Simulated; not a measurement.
# FHMgO with the probe Li+: a probe moved round a molecule

Aim: map the energy of FHMgO (SMILES [OH][Mg][F]) with the probe Li+ over two coordinates, and find its wells, ridges and stiffness.

Program: an electronic-structure code. Level of theory: RKS PBE0-D4/def2-TZVP. These are calculated values, not measurements.

### Step 1. Where the work starts

SMILES `[OH][Mg][F]`, 4 atoms, charge 0, spin multiplicity 1.

Atoms are counted from 1 here; the program's logs count them from 0.

Bond lengths: O1–Mg2 1.786 Å, O1–H4 0.964 Å, Mg2–F3 1.773 Å. Angles: Mg2–O1–H4 147.5°, O1–Mg2–F3 176.6°.

As a file:

```xyz
4
charge 0, multiplicity 1
O    -0.1278    1.0766   -0.2882
Mg   -0.0431   -0.6691    0.0770
F    -0.0487   -2.4152    0.3864
H     0.2751    1.9473   -0.1956
```

### Step 2. Geometry optimisation

Contents of input.yaml:

```yaml
crystal:
  periodic: [false, false, false]
  atoms:
    - { symbol: O, position_ang: [-0.127819, 1.076616, -0.288159] }
    - { symbol: Mg, position_ang: [-0.043063, -0.66914, 0.076987] }
    - { symbol: F, position_ang: [-0.048744, -2.415224, 0.386401] }
    - { symbol: H, position_ang: [0.275126, 1.947348, -0.195629] }
basis:
  gaussian: { orbitals: def2-TZVP }
hamiltonian:
  xc: pbe0
  dispersion: d4
output:
  forces: true
relax:
  f_tol: 0.003
  max_steps: 120
```

The run is started by

```console
$ dft run input.yaml --threads 1 --pin off --max-ram 2560MiB --backend cpu --events-out ev --progress --plain --runs-dir out
```

The program printed:

```text
Warning: RAYON_NUM_THREADS=1 ignored (pool sized by the plan → 1); use --threads N
The last accepted step is kept in <dir> (removed where the run ends without a failure and the disk answers)
Engine: dft, aarch64-unknown-linux-gnu
Functional definition: PBE0
  parameter a = 0.25
  parameter kappa = 0.804
  parameter beta = 0.06672455060314922
  exchange = (1 - a)*pbe_x(kappa = kappa, mu = beta*pi^2/3) + a*exact_x
  correlation = pbe_c(beta = beta)
639 factors; their error is unknown
mean field evaluation 1: about -10212.8370 eV, gradient 7.5e1 eV
mean field evaluation 2: about -10173.3964 eV, gradient 1.6e2 eV
mean field evaluation 4: about -10221.6689 eV, gradient 1.3e1 eV
mean field evaluation 8: about -10221.9530 eV, gradient 1.6e-1 eV
mean field evaluation 16: about -10221.9530 eV, gradient 2.3e-5 eV
mean field -10221.95297805 eV, -375.6498432548 hartree, gradient 2.3e-5 eV, S^2 0.000000; 0 other end points of the search recorded, 0 dependent functions left out
the calculation of the forces begins
reference -10221.95300958 eV, -375.6498444134 hartree; 15, 15 occupied and 85, 85 virtual orbitals, 639 factors
relax step   1: F+E_penalty+E_count = -10221.98277120 eV  Δ(F+E_penalty+E_count) = +0.000e0 eV  max|allowed force component| = 7.184e-1 eV/Å  Δτ_max = 0.0000 Å  (26 SCF iters, accepted)
these checks for a lower state are left out or cut short: starts, cluster_reference, orbital_swaps, neighbouring_geometries, increment
639 factors; their error is unknown
mean field -10221.96413442 eV, -375.6502532438 hartree, gradient 5.5e-6 eV, S^2 0.000000; 0 other end points of the search recorded, 0 dependent functions left out
the calculation of the forces begins
reference -10221.96416595 eV, -375.6502544023 hartree; 15, 15 occupied and 85, 85 virtual orbitals, 639 factors
relax step   2: F+E_penalty+E_count = -10221.99401997 eV  Δ(F+E_penalty+E_count) = -1.125e-2 eV  max|allowed force component| = 2.631e-1 eV/Å  Δτ_max = 0.0146 Å  (30 SCF iters, accepted)
these checks for a lower state are left out or cut short: starts, cluster_reference, orbital_swaps, neighbouring_geometries, increment
639 factors; their error is unknown
mean field evaluation 32: about -10221.9669 eV, gradient 5.6e-6 eV
mean field -10221.96693595 eV, -375.6503561981 hartree, gradient 5.6e-6 eV, S^2 0.000000; 0 other end points of the search recorded, 0 dependent functions left out
the calculation of the forces begins
reference -10221.96696753 eV, -375.6503573585 hartree; 15, 15 occupied and 85, 85 virtual orbitals, 639 factors
relax step   3: F+E_penalty+E_count = -10221.99693967 eV  Δ(F+E_penalty+E_count) = -2.920e-3 eV  max|allowed force component| = 3.282e-2 eV/Å  Δτ_max = 0.0142 Å  (30 SCF iters, accepted)
these checks for a lower state are left out or cut short: starts, cluster_reference, orbital_swaps, neighbouring_geometries, increment
639 factors; their error is unknown
mean field -10221.96707248 eV, -375.6503612155 hartree, gradient 1.6e-5 eV, S^2 0.000000; 0 other end points of the search recorded, 0 dependent functions left out
the calculation of the forces begins
reference -10221.96710406 eV, -375.6503623759 hartree; 15, 15 occupied and 85, 85 virtual orbitals, 639 factors
relax step   4: F+E_penalty+E_count = -10221.99708306 eV  Δ(F+E_penalty+E_count) = -1.434e-4 eV  max|allowed force component| = 3.684e-2 eV/Å  Δτ_max = 0.0018 Å  (22 SCF iters, accepted)
these checks for a lower state are left out or cut short: starts, cluster_reference, orbital_swaps, neighbouring_geometries, increment
639 factors; their error is unknown
mean field -10221.96941458 eV, -375.6504472860 hartree, gradient 2.0e-5 eV, S^2 0.000000; 0 other end points of the search recorded, 0 dependent functions left out
the calculation of the forces begins
reference -10221.96944600 eV, -375.6504484408 hartree; 15, 15 occupied and 85, 85 virtual orbitals, 639 factors
relax step   5: F+E_penalty+E_count = -10221.99954158 eV  Δ(F+E_penalty+E_count) = -2.459e-3 eV  max|allowed force component| = 2.121e-1 eV/Å  Δτ_max = 0.0960 Å  (28 SCF iters, accepted)
these checks for a lower state are left out or cut short: starts, cluster_reference, orbital_swaps, neighbouring_geometries, increment
639 factors; their error is unknown
mean field -10221.97009376 eV, -375.6504722453 hartree, gradient 5.0e-6 eV, S^2 0.000000; 0 other end points of the search recorded, 0 dependent functions left out
the calculation of the forces begins
reference -10221.97012520 eV, -375.6504734009 hartree; 15, 15 occupied and 85, 85 virtual orbitals, 639 factors
relax step   6: F+E_penalty+E_count = -10222.00022306 eV  Δ(F+E_penalty+E_count) = -6.815e-4 eV  max|allowed force component| = 6.630e-3 eV/Å  Δτ_max = 0.0136 Å  (29 SCF iters, accepted)
these checks for a lower state are left out or cut short: starts, cluster_reference, orbital_swaps, neighbouring_geometries, increment
639 factors; their error is unknown
mean field -10221.97010192 eV, -375.6504725454 hartree, gradient 5.0e-6 eV, S^2 0.000000; 0 other end points of the search recorded, 0 dependent functions left out
the calculation of the forces begins
reference -10221.97013336 eV, -375.6504737008 hartree; 15, 15 occupied and 85, 85 virtual orbitals, 639 factors
relax step   7: F+E_penalty+E_count = -10222.00023562 eV  Δ(F+E_penalty+E_count) = -1.255e-5 eV  max|allowed force component| = 6.220e-4 eV/Å  Δτ_max = 0.0066 Å  (30 SCF iters, accepted)
these checks for a lower state are left out or cut short: starts, cluster_reference, orbital_swaps, neighbouring_geometries, increment
639 factors; their error is unknown
mean field evaluation 64: about -10221.9331 eV, gradient 5.6e-1 eV
mean field -10221.97010145 eV, -375.6504725281 hartree, gradient 4.9e-6 eV, S^2 0.000000; 0 other end points of the search recorded, 0 dependent functions left out
the calculation of the forces begins
reference -10221.97013288 eV, -375.6504736833 hartree; 15, 15 occupied and 85, 85 virtual orbitals, 639 factors
relax step   8: F+E_penalty+E_count = -10222.00023928 eV  Δ(F+E_penalty+E_count) = -3.659e-6 eV  max|allowed force component| = 2.972e-3 eV/Å  Δτ_max = 0.0074 Å  (30 SCF iters, accepted)
639 factors; their error is unknown
mean field -10221.97010145 eV, -375.6504725281 hartree, gradient 3.0e-5 eV, S^2 0.000000; 1 other end points of the search recorded, 0 dependent functions left out
the calculation of the forces begins
reference -10221.97013288 eV, -375.6504736833 hartree; 15, 15 occupied and 85, 85 virtual orbitals, 639 factors
Total energy: -10222.00027071 eV, -375.6515812280 hartree
Atom 0 at    -0.021589     1.049554    -0.217776 Å, force    -0.000473    -0.002971     0.000240 eV/Å
Atom 1 at    -0.029010    -0.677185     0.087098 Å, force     0.000228     0.001810    -0.000184 eV/Å
Atom 2 at    -0.080696    -2.405101     0.364876 Å, force    -0.000089     0.000017    -0.000058 eV/Å
Atom 3 at     0.186795     1.972332    -0.254598 Å, force     0.000335     0.001145     0.000001 eV/Å
Dipole moment:     0.090216     0.422127    -0.019996 e Å
```

Wall time 15 s (1 thread of Arm Neoverse V2, shared host); peak memory 0.14 GiB.

Along the way:

```tsv
step	energy from step 1 (eV)	largest force component (eV/Å)
1	0.0000	0.7184
2	-0.0112	0.2631
3	-0.0142	0.0328
4	-0.0143	0.0368
5	-0.0168	0.2121
6	-0.0175	0.0066
7	-0.0175	0.0006
8	-0.0175	0.0030
```

Close pairs (by a distance rule), those that changed most:

```tsv
bond	before (Å)	after (Å)	change (Å)
O1–Mg2	1.786	1.753	-0.032
Mg2–F3	1.773	1.751	-0.022
O1–H4	0.964	0.947	-0.017
```

### Step 3. Reference: Li+ by itself, as typed

Contents of input.yaml:

```yaml
crystal:
  periodic: [false, false, false]
  atoms:
    - { symbol: Li, position_ang: [0.0, 0.0, 0.0] }
total_charge: 1
basis:
  gaussian: { orbitals: def2-TZVP }
hamiltonian:
  xc: pbe0
```

The run is started by

```console
$ dft run input.yaml --threads 1 --pin off --max-ram 2560MiB --backend cpu --events-out ev --progress --plain --runs-dir out
```

The program printed (excerpt; [...] marks lines left out):

```text
Warning: RAYON_NUM_THREADS=1 ignored (pool sized by the plan → 1); use --threads N
[... 7 set-up lines as earlier in the session ...]
122 factors; their error is unknown
mean field evaluation 1: about -197.6199 eV, gradient 3.2e-1 eV
mean field evaluation 2: about -197.6200 eV, gradient 2.4e-2 eV
mean field evaluation 4: about -197.6198 eV, gradient 2.1e-3 eV
mean field evaluation 8: about -197.6198 eV, gradient 9.2e-6 eV
mean field -197.61984855 eV, -7.2623954826 hartree, gradient 9.2e-6 eV, S^2 0.000000; 0 other end points of the search recorded, 0 dependent functions left out
reference -197.61985320 eV, -7.2623956535 hartree; 1, 1 occupied and 13, 13 virtual orbitals, 122 factors
Total energy: -197.61985320 eV, -7.2623956535 hartree
```

Run time: 0.11 s. Hardware: 1 thread of Arm Neoverse V2, shared host; peak memory 0.058 GiB.

### Step 4. Plan of the scan


First coordinate, x of the probe's Li atom: 21 values from −5.90 Å. Second coordinate, z of the probe's Li atom: 13 values from −3.54 Å.

Nothing else is relaxed (molecule and probe rigid). Energies count from molecule and probe far apart, each relaxed in its own basis (no counterpoise correction). Points are written as (first, second).

The probe Li+ moves over a plane: the plane through the molecule's long axis and the normal of its main plane. The molecule is turned into the frame of its main axes, as the inputs below show.

Below, 2 of the grid's runs; all are launched alike.

### Step 5. Grid point (3.54 Å, 0.00 Å)

Contents of input.yaml:

```yaml
crystal:
  periodic: [false, false, false]
  atoms:
    - { symbol: O, position_ang: [-1.752405, 0.008635, 0.0] }
    - { symbol: Mg, position_ang: [0.000866, -0.017283, 0.0] }
    - { symbol: F, position_ang: [1.751539, 0.008648, 0.0] }
    - { symbol: H, position_ang: [-2.671839, -0.21706, 2.0e-06] }
    - { symbol: Li, position_ang: [3.54, 0.0, 0.0] }
total_charge: 1
basis:
  gaussian: { orbitals: def2-TZVP }
hamiltonian:
  xc: pbe0
  dispersion: d4
output:
  forces: true
```

The run is started by

```console
$ dft run input.yaml --threads 1 --pin off --max-ram 2560MiB --backend cpu --events-out ev --progress --plain --runs-dir out
```

The program printed (excerpt; [...] marks lines left out):

```text
Warning: RAYON_NUM_THREADS=1 ignored (pool sized by the plan → 1); use --threads N
[...]
[... 1 set-up line as earlier in the session ...]
[...]
768 factors; their error is unknown
[...]
mean field -10421.48589780 eV, -382.9825428075 hartree, gradient 3.0e-5 eV, S^2 0.000000; 0 other end points of the search recorded, 0 dependent functions left out
[...]
reference -10421.48594068 eV, -382.9825443831 hartree; 16, 16 occupied and 98, 98 virtual orbitals, 768 factors
Total energy: -10421.52215922 eV, -382.9838753900 hartree
Atom 0 at    -1.752405     0.008635     0.000000 Å, force     0.759414     0.020030     0.000000 eV/Å
Atom 1 at     0.000866    -0.017283     0.000000 Å, force    -1.939526    -0.013371    -0.000000 eV/Å
Atom 2 at     1.751539     0.008648     0.000000 Å, force     1.715500     0.005806     0.000000 eV/Å
Atom 3 at    -2.671839    -0.217060     0.000002 Å, force    -0.114933    -0.023975     0.000000 eV/Å
Atom 4 at     3.540000     0.000000     0.000000 Å, force    -0.420455     0.011511    -0.000000 eV/Å
Dipole moment:     2.475419    -0.085382     0.000000 e Å
```

Wall time 2.3 s (1 thread of Arm Neoverse V2, shared host); peak memory 0.17 GiB.

On the map this point reads −184 kJ/mol.

### Step 6. Grid point (−1.77 Å, 2.36 Å)

Changes to input.yaml since step 5:

```diff
@@ -7,3 +7,3 @@
     - { symbol: H, position_ang: [-2.671839, -0.21706, 2.0e-06] }
-    - { symbol: Li, position_ang: [3.54, 0.0, 0.0] }
+    - { symbol: Li, position_ang: [-1.77, 0.0, 2.36] }
 total_charge: 1
```

The run is started by

```console
$ dft run input.yaml --threads 1 --pin off --max-ram 2560MiB --backend cpu --events-out ev --progress --plain --runs-dir out
```

The program printed (excerpt; [...] marks lines left out):

```text
Warning: RAYON_NUM_THREADS=1 ignored (pool sized by the plan → 1); use --threads N
[...]
[... 1 set-up line as earlier in the session ...]
[...]
768 factors; their error is unknown
[...]
mean field -10420.03635336 eV, -382.9292730315 hartree, gradient 6.4e-5 eV, S^2 0.000000; 0 other end points of the search recorded, 0 dependent functions left out
[...]
reference -10420.03639768 eV, -382.9292746605 hartree; 16, 16 occupied and 98, 98 virtual orbitals, 768 factors
Total energy: -10420.07368493 eV, -382.9306449417 hartree
Atom 0 at    -1.752405     0.008635     0.000000 Å, force    -0.320683     0.025648     2.334471 eV/Å
Atom 1 at     0.000866    -0.017283     0.000000 Å, force     1.662794    -0.008944    -1.573552 eV/Å
Atom 2 at     1.751539     0.008648     0.000000 Å, force    -0.518934    -0.005726     0.319026 eV/Å
Atom 3 at    -2.671839    -0.217060     0.000002 Å, force    -0.354509    -0.084833    -0.572113 eV/Å
Atom 4 at    -1.770000     0.000000     2.360000 Å, force    -0.468668     0.073854    -0.507832 eV/Å
Dipole moment:    -1.897361    -0.096771     1.818719 e Å
```

It took 2.2 s on 1 thread of Arm Neoverse V2, shared host; peak memory 0.17 GiB.

Energy on the map's scale: −44 kJ/mol.

### Step 7. Energy over the grid

108 points were computed, 99 more follow by symmetry, and 66 have no value (skipped by design, atoms too close, or no result). Energies in kJ/mol, from molecule and probe far apart, each relaxed in its own basis (no counterpoise correction); the table lists every other line.

```
z of the probe's Li atom (Å) ↓, x of the probe's Li atom (Å) →  −5.90  −4.72  −3.54  −2.36  −1.18  0.00  1.18  2.36  3.54  4.72  5.90
                                                          3.54      4      1     −7    −11      3    19     5   −19   −27   −23   −18
                                                          2.95      4     −1    −16    −29      2    39     9   −36   −42   −32   −23
                                                          2.36      4     −3    −27    −55     −2    85    13   −66   −67   −44   −28
                                                          1.77      5     −2    −30    −74      –     –     –  −116  −104   −57   −33
                                                          1.18      7      2      0      –      –     –     –     –  −143   −71   −38
                                                          0.59      8      8      –      –      –     –     –     –  −175   −82   −41
                                                          0.00      8     12      –      –      –     –     –     –  −184   −86   −42
                                                         −0.59      8      8      –      –      –     –     –     –  −175   −82   −41
                                                         −1.18      7      2      0      –      –     –     –     –  −143   −71   −38
                                                         −1.77      5     −2    −30    −74      –     –     –  −116  −104   −57   −33
                                                         −2.36      4     −3    −27    −55     −2    85    13   −66   −67   −44   −28
                                                         −2.95      4     −1    −16    −29      2    39     9   −36   −42   −32   −23
                                                         −3.54      4      1     −7    −11      3    19     5   −19   −27   −23   −18
```

The largest force on an atom (eV/Å) at each point:

| z of the probe's Li atom (Å) ↓, x of the probe's Li atom (Å) → | −5.90 | −4.72 | −3.54 | −2.36 | −1.18 | 0.00 | 1.18 | 2.36 | 3.54 | 4.72 | 5.90 |
| --- | --- | --- | --- | --- | --- | --- | --- | --- | --- | --- | --- |
| 3.54 | 0.49 | 0.72 | 1.01 | 1.19 | 1.39 | 1.54 | 1.43 | 1.13 | 0.85 | 0.63 | 0.47 |
| 2.95 | 0.57 | 0.88 | 1.37 | 1.73 | 1.99 | 2.20 | 2.04 | 1.50 | 1.02 | 0.71 | 0.51 |
| 2.36 | 0.64 | 1.07 | 1.84 | 2.42 | 2.84 | 3.69 | 2.93 | 1.96 | 1.31 | 0.81 | 0.56 |
| 1.77 | 0.71 | 1.24 | 2.33 | 2.39 | – | – | – | 2.48 | 1.73 | 0.94 | 0.60 |
| 1.18 | 0.76 | 1.36 | 2.90 | – | – | – | – | – | 2.10 | 1.11 | 0.64 |
| 0.59 | 0.78 | 1.40 | – | – | – | – | – | – | 2.00 | 1.24 | 0.66 |
| 0.00 | 0.79 | 1.40 | – | – | – | – | – | – | 1.94 | 1.29 | 0.67 |
| −0.59 | 0.78 | 1.40 | – | – | – | – | – | – | 2.00 | 1.24 | 0.66 |
| −1.18 | 0.76 | 1.36 | 2.90 | – | – | – | – | – | 2.10 | 1.11 | 0.64 |
| −1.77 | 0.71 | 1.24 | 2.33 | 2.39 | – | – | – | 2.48 | 1.73 | 0.94 | 0.60 |
| −2.36 | 0.64 | 1.07 | 1.84 | 2.42 | 2.84 | 3.69 | 2.93 | 1.96 | 1.31 | 0.81 | 0.56 |
| −2.95 | 0.57 | 0.88 | 1.37 | 1.73 | 1.99 | 2.20 | 2.04 | 1.50 | 1.02 | 0.71 | 0.51 |
| −3.54 | 0.49 | 0.72 | 1.01 | 1.19 | 1.39 | 1.54 | 1.43 | 1.13 | 0.85 | 0.63 | 0.47 |

On the same grid, charge on the probe (e):

```csv
"z of the probe's Li atom (Å) ↓, x of the probe's Li atom (Å) →",−5.90,−4.72,−3.54,−2.36,−1.18,0.00,1.18,2.36,3.54,4.72,5.90
3.54,0.998,0.992,0.976,0.960,0.961,0.978,0.985,0.988,0.993,0.998,0.999
2.95,0.997,0.986,0.957,0.927,0.924,0.958,0.967,0.973,0.985,0.995,0.999
2.36,0.996,0.978,0.934,0.893,0.875,0.942,0.934,0.951,0.973,0.991,0.998
1.77,0.995,0.971,0.913,0.870,–,–,–,0.924,0.958,0.985,0.997
1.18,0.995,0.968,0.894,–,–,–,–,–,0.945,0.980,0.996
0.59,0.995,0.971,–,–,–,–,–,–,0.934,0.976,0.995
0.00,0.995,0.973,–,–,–,–,–,–,0.929,0.975,0.994
−0.59,0.995,0.971,–,–,–,–,–,–,0.934,0.976,0.995
−1.18,0.995,0.968,0.894,–,–,–,–,–,0.945,0.980,0.996
−1.77,0.995,0.971,0.913,0.870,–,–,–,0.924,0.958,0.985,0.997
−2.36,0.996,0.978,0.934,0.893,0.875,0.942,0.934,0.951,0.973,0.991,0.998
−2.95,0.997,0.986,0.957,0.927,0.924,0.958,0.967,0.973,0.985,0.995,0.999
−3.54,0.998,0.992,0.976,0.960,0.961,0.978,0.985,0.988,0.993,0.998,0.999
```

### Step 8. What came out

```
                                            quantity                                                                                 value
                                        lowest point                                 (3.54 Å, 0.00 Å) [nearest 1 F at 1.79 Å], −184 kJ/mol
highest computed point (blank points may lie higher)                                        (0.00 Å, −2.36 Å), 268 kJ/mol above the lowest
                     largest force on an atom (eV/Å)      0.47 at (5.90 Å, −3.54 Å) to 3.69 at (0.00 Å, −2.36 Å); 1.94 at the lowest point
                             charge on the probe (e)  0.870 at (−2.36 Å, −1.77 Å) to 0.999 at (5.31 Å, −3.54 Å); 0.929 at the lowest point
                             time for the whole task                                                      4.3 min on 1 thread, shared host
```

The lowest computed point is at (3.54 Å, 0.00 Å) [nearest 1 F at 1.79 Å], −184 kJ/mol from molecule and probe far apart, each relaxed in its own basis (no counterpoise correction). The grid is coarse, so the lowest point of the scanned range may lie between grid points; coordinates that were held can hide deeper minima. The highest computed point, (0.00 Å, 2.36 Å) [nearest 1 Mg at 2.36 Å], lies 268 kJ/mol above the lowest. Between some neighbouring points the energy changes steeply, from close contacts of the rigid frames or a change of state; the map doesn't tell which. No counterpoise correction was made, so wells between separate parts tend to come out somewhat too deep.
